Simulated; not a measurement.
CH7AlOSi2, SMILES [CH2]1O[SiH2][SiH2][AlH]1: vertical energies of changing the electron count, run with the program's Python interface.

Input file `ch7alosi2.xyz`:
```text
12

C    -0.75940    1.27260    0.63780
O    -0.97220    0.10530    1.33000
Si    0.38650   -0.89250    1.03560
Si    0.83180   -1.03900   -1.14450
Al   -0.27410    0.98510   -1.28870
H    -0.06460    1.98620    1.13230
H    -1.75430    1.85160    0.61460
H     0.23580   -2.21440    1.61110
H     1.60170   -0.26170    1.72060
H     2.19150   -1.03770   -1.45250
H    -0.03940   -2.12190   -1.74580
H    -1.30630    1.31110   -2.41640
```

The script, `run_ip.py`:
```python
import dft

BASIS_SET = "def2-SVPD"
XC = "B3LYP"


def single_point(molecule, charge=0, unpaired=0):
    calc = molecule.calculation().basis(gaussian=BASIS_SET).functional(XC)
    if charge:
        calc = calc.charge(charge)
    if unpaired:
        calc = calc.spin("collinear", total=unpaired)
    return calc.run(threads=1).report["free_energy_ev"]

molecule = dft.Crystal.molecule_from_extxyz("ch7alosi2.xyz")

parent = single_point(molecule, 0, 0)
cation = single_point(molecule, 1, 1)
print(f"E(N)   = {parent:.5f} eV")
print(f"E(N-1) = {cation:.5f} eV  (1 unpaired)")
print(f"vertical ionisation energy {cation - parent:.3f} eV")
anion = single_point(molecule, -1, 1)
print(f"E(N+1) = {anion:.5f} eV  (1 unpaired)")
print(f"vertical electron affinity {parent - anion:.3f} eV" + ("" if anion < parent else " (unbound in this basis)"))
print(f"fundamental gap IP - EA = {cation + anion - 2 * parent:.3f} eV")
```

What does it cost to change the electron count at this fixed geometry?

At this unrelaxed geometry removing an electron costs 8.36 eV and adding one releases 0.91 eV.

What the script printed:

`python run_ip.py` gives:
```text
E(N)   = -25541.85716 eV
E(N-1) = -25533.49318 eV  (1 unpaired)
vertical ionisation energy 8.364 eV
E(N+1) = -25542.76433 eV  (1 unpaired)
vertical electron affinity 0.907 eV
fundamental gap IP - EA = 7.457 eV
```

Reading the output:
- The settings weren't tested for convergence.
- The geometry is a force-field or estimated start, not a minimum of this method, and the basis set is short of its limit. All parts are taken at fixed geometry, without zero-point energy. At an unrelaxed start these energies can be a whole eV from those at the minimum, and a small affinity can change sign.
- b3lyp holds the VWN-RPA fit, as in Gaussian; the form of ORCA and Turbomole is b3lyp5.
- Run time: 57 s on 1 thread of Arm Neoverse V2 (shared host), peak memory 0.66 GiB.

(Lines on the test bed's own set-up are left out of the output.)
